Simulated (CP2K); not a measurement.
# CBrCl2F (bromodichlorofluoromethane) at GFN1-xTB

What is the vertical singlet–triplet gap of CBrCl2F (bromodichlorofluoromethane) at GFN1-xTB? 

The results are computed with CP2K 2026.2.

7 further runs of the same task are left out: 5 that didn't finish, 2 set aside as unsound or not needed.

### 1 The molecule

CBrCl2F: 5 atoms, total charge 0, spin state singlet. SMILES: `FC(Cl)(Cl)Br`. Geometry: relaxed at PBE0-D4/def2-TZVP.

Bond lengths: F1–C2 1.332 Å, C2–Cl3 1.756 Å, C2–Cl4 1.756 Å, C2–Br5 1.940 Å. Angles: F1–C2–Cl3 108.7°, F1–C2–Cl4 108.7°, F1–C2–Br5 108.1°, Cl3–C2–Cl4 110.6°, Cl3–C2–Br5 110.4°, Cl4–C2–Br5 110.4°.

### 2 The energy at GFN1-xTB

qs.inp

```
&GLOBAL
  PROJECT_NAME qs
  RUN_TYPE ENERGY
  PRINT_LEVEL MEDIUM
&END GLOBAL

&FORCE_EVAL
  METHOD Quickstep
  &DFT
    CHARGE 0
    MULTIPLICITY 1
    &QS
      METHOD XTB
      EPS_DEFAULT 1.0E-10
      &XTB
        GFN_TYPE 1
        CHECK_ATOMIC_CHARGES F
      &END XTB
    &END QS
    &POISSON
      PERIODIC NONE
      POISSON_SOLVER ANALYTIC
    &END POISSON
    &SCF
      SCF_GUESS ATOMIC
      EPS_SCF 1.0E-06
      MAX_SCF 100
      ADDED_MOS 2
      &DIAGONALIZATION
        ALGORITHM STANDARD
      &END DIAGONALIZATION
      &MIXING
        METHOD DIRECT_P_MIXING
        ALPHA 0.4
      &END MIXING
    &END SCF
    &PRINT
      &MOMENTS
        PERIODIC F
        REFERENCE COM
        MAX_MOMENT 1
      &END MOMENTS
      &MO ON
        ENERGIES T
        OCCUPATION_NUMBERS T
        NDIGITS 6
        &EACH
          QS_SCF 0
        &END EACH
        ADD_LAST NUMERIC
      &END MO
      &HIRSHFELD OFF
      &END HIRSHFELD
    &END PRINT
  &END DFT
  &SUBSYS
    &CELL
      ABC [angstrom] 18.8 18.9 18
      PERIODIC NONE
    &END CELL
    &COORD
      UNIT bohr
      F     -0.2747662     0.1247219     2.6306877
      C     -0.0136060    -0.0857936     0.1362493
      Cl     2.3727401    -2.3028203    -0.4986987
      Cl    -2.9050760    -1.0786557    -1.1546227
      Br     0.9146274     3.2034637    -1.1916613
    &END COORD
    &TOPOLOGY
      &CENTER_COORDINATES
      &END CENTER_COORDINATES
    &END TOPOLOGY
  &END SUBSYS
&END FORCE_EVAL
```

Command:

```console
OMP_NUM_THREADS=1 cp2k.psmp -i qs.inp > qs.out 2>&1
```

The log of the run:

```text
CP2K| version string:                                       CP2K version 2026.2
[...]
 GLOBAL| Method name                                                        CP2K
[...]
 GLOBAL| Run type                                                         ENERGY
[...]
                             - Atoms:                                          5
[...]
                             - Spherical basis functions:                     35
[...]
 Number of electrons:                                                         32
[...]
     1 P_Mix/Diag. 0.40E+00    0.0     1.38618983       -19.3965199119 -1.94E+01
[...]
    13 DIIS/Diag.  0.19E-07    0.0     0.00000012       -19.6297828234 -8.28E-12
  *** SCF run converged in    13 steps ***
[...]
 TB_DIPOLE| Moment [Debye]          0.12890543       0.05850866      -0.92962287
 TB_DIPOLE| Derivative [a.u.]       0.00000000       0.00000000       0.00000000
[...]
 ENERGY| Total FORCE_EVAL ( QS ) energy [hartree]            -19.629782823371585
[...]
```

Run time: 0.26 s. Hardware: 1 thread of Arm Neoverse V2, shared host.

### 3 The triplet, same level

calc.inp

```
&GLOBAL
  PROJECT calc
  RUN_TYPE ENERGY
  PRINT_LEVEL MEDIUM
&END GLOBAL
&FORCE_EVAL
  METHOD QUICKSTEP
  &DFT
    CHARGE 0
    MULTIPLICITY 3
    LSD T
    &QS
      METHOD XTB
      EPS_DEFAULT 1.0E-10
      &XTB
        GFN_TYPE 1
        CHECK_ATOMIC_CHARGES F
      &END XTB
    &END QS
    &POISSON
      PERIODIC NONE
      POISSON_SOLVER ANALYTIC
    &END POISSON
    ! self-consistent field
    &SCF
      SCF_GUESS ATOMIC
      EPS_SCF 1.0E-06
      MAX_SCF 40
      &OT ON
        MINIMIZER CG
        PRECONDITIONER FULL_SINGLE_INVERSE
      &END OT
      &OUTER_SCF
        EPS_SCF 1.0E-06
        MAX_SCF 10
      &END OUTER_SCF
    &END SCF
    ! extra output
    &PRINT
      &MOMENTS
        PERIODIC F
        REFERENCE COM
        MAX_MOMENT 1
      &END MOMENTS
      &MO_CUBES
        NLUMO 3
        NHOMO -1
        WRITE_CUBE F
      &END MO_CUBES
      &HIRSHFELD OFF
      &END HIRSHFELD
    &END PRINT
  &END DFT
  &SUBSYS
    &CELL
      ABC [angstrom] 18.8 18.9 18
      PERIODIC NONE
    &END CELL
    &COORD
      UNIT bohr
      F     -0.2747662     0.1247219     2.6306877
      C     -0.0136060    -0.0857936     0.1362493
      Cl     2.3727401    -2.3028203    -0.4986987
      Cl    -2.9050760    -1.0786557    -1.1546227
      Br     0.9146274     3.2034637    -1.1916613
    &END COORD
    &TOPOLOGY
      &CENTER_COORDINATES
      &END CENTER_COORDINATES
    &END TOPOLOGY
  &END SUBSYS
&END FORCE_EVAL
```

Command:

```console
OMP_NUM_THREADS=1 cp2k.psmp calc.inp > calc.out
```

The log of the run:

```text
CP2K| version string:                                       CP2K version 2026.2
[...]
 GLOBAL| Method name                                                        CP2K
[...]
 GLOBAL| Run type                                                         ENERGY
[...]
                             - Atoms:                                          5
[...]
                             - Spherical basis functions:                     35
[...]
 Number of electrons:                                                         17
[...]
     1 OT CG       0.80E-01    0.0     0.07793590       -19.2537962397 -1.93E+01
[...]
    37 OT CG       0.15E+00    0.0     0.00000091       -19.4510542800 -1.77E-10
  *** SCF run converged in    37 steps ***
[...]
 TB_DIPOLE| Moment [Debye]          0.15591941      -0.02678632      -1.29762929
 TB_DIPOLE| Derivative [a.u.]       0.00000000       0.00000000       0.00000000
[...]
 ENERGY| Total FORCE_EVAL ( QS ) energy [hartree]            -19.451054280047440
[...]
```

It took 0.84 s on 1 thread of Arm Neoverse V2, shared host.

### 4 Results

Level: GFN1-xTB.

```
                                          quantity         value
                             singlet: total energy  -19.62978 Eh
singlet: dipole moment (from atomic charges alone)        0.94 D
                              singlet: HOMO energy     -12.68 eV
                              singlet: LUMO energy      -7.92 eV
                            singlet: HOMO–LUMO gap       4.76 eV
                        singlet: dispersion energy  -5.87 kJ/mol
                             triplet: total energy  -19.45105 Eh
triplet: dipole moment (from atomic charges alone)        1.31 D
       triplet: HOMO energy (highest over α and β)      -7.66 eV
                        triplet: dispersion energy  -5.87 kJ/mol
  vertical energy of the triplet above the singlet      4.863 eV
```

The method runs without spin polarisation, so open shells lack the exchange term that lowers high spin: such gaps come out too high and can have the wrong sign. At this shape the triplet lies 4.86 eV (112 kcal/mol) above the singlet. The dipole (singlet) comes from point charges on the atoms alone, without atomic dipoles, so it is partial. The dipole (triplet) comes from point charges on the atoms alone, without atomic dipoles, so it is partial.
